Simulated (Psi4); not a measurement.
# ClTl (SMILES [Cl][Tl]): wB97X-D/def2-TZVP (core potential, sweep point 3)

What is the vertical ionisation energy of ClTl at wB97X-D/def2-TZVP (core potential, sweep point 3)? Input form: a Python script.

The results are computed with Psi4 1.11.

## 1. Starting point

ClTl: 2 atoms, total charge 0, spin state singlet. SMILES: `[Cl][Tl]`. The bond length is the measured one.

Bond lengths: Cl1–Tl2 2.485 Å.

## 2. A single-point energy at wB97X-D/def2-TZVP (core potential, sweep point 3)

Input file run.py:

```python
import psi4

psi4.set_memory(1600000000)
psi4.set_num_threads(1)
psi4.set_output_file('output.dat', False)

mol = psi4.geometry("""
0 1
Cl     0.000000     0.000000     0.000000
Tl     0.000000     0.000000     2.484826
symmetry c1
""")

psi4.set_options({
    'reference': 'rks',
    'puream': True,
    'scf_type': 'pk',
    'dft_radial_points': 99,
    'dft_spherical_points': 590,
    'd_convergence': 0.0001,
    'e_convergence': 0.0001,
})

e, wfn = psi4.energy('wb97x-d/def2-TZVP', molecule=mol, return_wfn=True)
print('E =', round(e, 9))
```

The run is started by

```console
$ python run.py
```

output.dat:

```text
Psi4 1.11 release

   => Loading Basis Set <=

    Name: DEF2-TZVP
    Role: ORBITAL
    Keyword: BASIS

    !!!  WARNING: ECP capability is in beta. Please check occupations closely.  !!!

   => WB97X-D: Empirical Dispersion <=

    Chai and Head-Gordon Dispersion Correction

        s6 =       1.000000

         ---------------------------------------------------------
                                   SCF
                              RKS Reference
                        1 Threads,   1525 MiB Core
         ---------------------------------------------------------

  ==> Geometry <==

    Molecular point group: c1
    Full point group: C_inf_v

    Geometry (in Angstrom), charge = 0, multiplicity = 1:

       Center              X                  Y                   Z               Mass
    ------------   -----------------  -----------------  -----------------  -----------------
         CL           0.000000000000     0.000000000000    -2.122692440103    34.968852682000
         TL           0.000000000000     0.000000000000     0.362133559897   204.974427800000

  Running in c1 symmetry.

  Rotational constants: A = ************  B =      0.09140  C =      0.09140 [cm^-1]
  Rotational constants: A = ************  B =   2740.01386  C =   2740.01386 [MHz]
  Nuclear repulsion =   76.027965020162384

[... 78 lines left out ...]
    Weights Tolerance      =       1.00E-15
[... 52 lines left out ...]
                        Total Energy        Delta E     RMS |[F,P]|
[... 1 line left out ...]
   @RKS iter SAD:  -631.62986763890422   -6.31630e+02   0.00000e+00
   @RKS iter   1:  -632.76841392481333   -1.13855e+00   5.68701e-03 ADIIS/DIIS
   @RKS iter   2:  -632.82227670692237   -5.38628e-02   4.42147e-03 ADIIS/DIIS
   @RKS iter   3:  -632.86922610625288   -4.69494e-02   5.04489e-04 ADIIS/DIIS
   @RKS iter   4:  -632.86985237825866   -6.26272e-04   1.28027e-04 ADIIS/DIIS
   @RKS iter   5:  -632.86992491018214   -7.25319e-05   1.77696e-05 DIIS
  Energy and wave function converged.
[... 21 lines left out ...]
      20A     -0.008568    21A     -0.008566    22A      0.048829
      23A      0.123177    24A      0.123177    25A      0.157862
      26A      0.226336    27A      0.226336    28A      0.228896
[... 19 lines of this table left out ...]
      86A     36.352102    87A    129.138166

    Final Occupation by Irrep:
              A
    DOCC [    19 ]
    NA   [    19 ]
    NB   [    19 ]

  @RKS Final Energy:  -632.86992491018214

   => Energetics <=

    Nuclear Repulsion Energy =             76.0279650201623838
    One-Electron Energy =               -1090.0106684711843172
    Two-Electron Energy =                 411.9890422482829422
    DFT Exchange-Correlation Energy =     -30.8761689204950756
    Empirical Dispersion Energy =          -0.0000947869481285
    VV10 Nonlocal Energy =                  0.0000000000000000
    Total Energy =                       -632.8699249101822488

Computation Completed

Properties will be evaluated at   0.000000,   0.000000,   0.000000 [a0]

Properties computed using the SCF density matrix

 Multipole Moments:

 ------------------------------------------------------------------------------------
     Multipole            Electronic (a.u.)      Nuclear  (a.u.)        Total (a.u.)
 ------------------------------------------------------------------------------------

 L = 1.  Multiply by 2.5417464519 to convert [e a0] to [Debye]
 Dipole X            :          0.0000337            0.0000000            0.0000337
 Dipole Y            :         -0.0000900            0.0000000           -0.0000900
 Dipole Z            :         55.5845404          -53.8212269            1.7633135
 Magnitude           :                                                    1.7633135

 ------------------------------------------------------------------------------------

	total time  =          3 seconds =       0.05 minutes
```

The script printed:

```text
E = -632.86992491
```

It took 4.8 s on 1 thread of Intel Xeon 6975P-C (Granite Rapids), shared host; peak memory 0.6 GiB.

## 3. The doublet cation at the same level

Input file calc.py:

```python
import psi4

psi4.set_memory(1600000000)
psi4.set_num_threads(1)
psi4.core.set_output_file('run.log', False)

m = psi4.geometry("""
1 2
Cl     0.000000     0.000000     0.000000
Tl     0.000000     0.000000     2.484826
symmetry c1
""")

options = {'basis': 'def2-TZVP', 'reference': 'uks', 'puream': True, 'scf_type': 'pk', 'dft_radial_points': 99, 'dft_spherical_points': 590, 'd_convergence': 0.0001, 'e_convergence': 0.0001, 'maxiter': 150}
psi4.set_options(options)

E, wfn = psi4.energy('wb97x-d', molecule=m, return_wfn=True)
print(f'total energy {E:.8f} hartree = {E * 27.211386:.5f} eV')
for k, v in sorted(psi4.core.scalar_variables().items()):
    print(f'{k:45s} {v:18.10f}')
```

The run is started by

```console
$ python calc.py
```

run.log (excerpt; [...] marks lines left out):

```text
[...]
    !!!  WARNING: ECP capability is in beta. Please check occupations closely.  !!!
[...]
  Running in c1 symmetry.
[...]
  Nuclear repulsion =   76.027965020162384
[...]
  Multiplicity = 2
[...]
   @UKS iter   1:  -632.43011138326040   -8.00244e-01   4.35732e-03 ADIIS/DIIS
[...]
   @UKS iter   7:  -632.51020675591280   -3.98058e-05   2.00248e-05 DIIS
[...]
   @S^2 Observed:                7.587778910E-01
[...]
  @UKS Final Energy:  -632.51020675591280
   => Energetics <=
    Nuclear Repulsion Energy =             76.0279650201623838
    One-Electron Energy =               -1079.6318316121887619
    Two-Electron Energy =                 401.8194573555117586
    DFT Exchange-Correlation Energy =     -30.7257027324500420
    Empirical Dispersion Energy =          -0.0000947869481285
    VV10 Nonlocal Energy =                  0.0000000000000000
    Total Energy =                       -632.5102067559128045
[...]
 Multipole Moments:
 ------------------------------------------------------------------------------------
     Multipole            Electronic (a.u.)      Nuclear  (a.u.)        Total (a.u.)
 ------------------------------------------------------------------------------------
 L = 1.  Multiply by 2.5417464519 to convert [e a0] to [Debye]
 Dipole X            :         -0.0003528            0.0000000           -0.0003528
 Dipole Y            :          0.0009174            0.0000000            0.0009174
 Dipole Z            :         54.2988327          -53.8212269            0.4776058
 Magnitude           :                                                    0.4776068
[...]
```

On the terminal:

```text
total energy -632.51020676 hartree = -17211.47938 eV
CURRENT ENERGY                                   -632.5102067559
CURRENT REFERENCE ENERGY                         -632.5102067559
DD SOLVATION ENERGY                                 0.0000000000
DFT FUNCTIONAL TOTAL ENERGY                      -632.5101119690
DFT TOTAL ENERGY                                 -632.5102067559
DFT VV10 ENERGY                                     0.0000000000
DFT XC ENERGY                                     -30.7257027325
DISPERSION CORRECTION ENERGY                       -0.0000947869
GRID ELECTRONS ALPHA                               19.0000002380
GRID ELECTRONS BETA                                18.0000002622
GRID ELECTRONS TOTAL                               37.0000005002
NUCLEAR REPULSION ENERGY                           76.0279650202
ONE-ELECTRON ENERGY                             -1079.6318316122
PCM POLARIZATION ENERGY                             0.0000000000
PE ENERGY                                           0.0000000000
SCF ITERATION ENERGY                             -632.5102067559
SCF ITERATIONS                                      7.0000000000
SCF TOTAL ENERGY                                 -632.5102067559
TWO-ELECTRON ENERGY                               401.8194573555
WB97X-D DISPERSION CORRECTION ENERGY               -0.0000947869
XC GRID RADIAL POINTS                              99.0000000000
XC GRID SPHERICAL POINTS                          590.0000000000
XC GRID TOTAL POINTS                           108977.0000000000
```

Run time: 6.9 s. Hardware: 1 thread of Intel Xeon 6975P-C (Granite Rapids), shared host; peak memory 0.6 GiB.

## 4. Summary of results

Level: wB97X-D/def2-TZVP (core potential, sweep point 3).

| quantity | value |
| --- | --- |
| singlet ClTl: total energy | -632.86992 Eh |
| singlet ClTl: dipole moment | 4.48 D |
| singlet ClTl: HOMO energy | -9.20 eV |
| singlet ClTl: LUMO energy | -0.23 eV |
| singlet ClTl: HOMO–LUMO gap | 8.97 eV |
| singlet ClTl: dispersion energy | -0.25 kJ/mol |
| doublet cation: total energy | -632.51021 Eh |
| doublet cation: HOMO energy (highest over α and β) | -16.88 eV |
| doublet cation: LUMO energy (lowest over α and β) | -10.38 eV |
| doublet cation: dispersion energy | -0.25 kJ/mol |
| doublet cation: ⟨S²⟩ | 0.759 |
| vertical ionisation energy (to the doublet cation) | 9.788 eV |

**Reading.** Removing an electron at fixed nuclei costs 9.79 eV (226 kcal/mol). The negative HOMO energy of the first species, 9.20 eV, lies 0.59 eV below that difference.
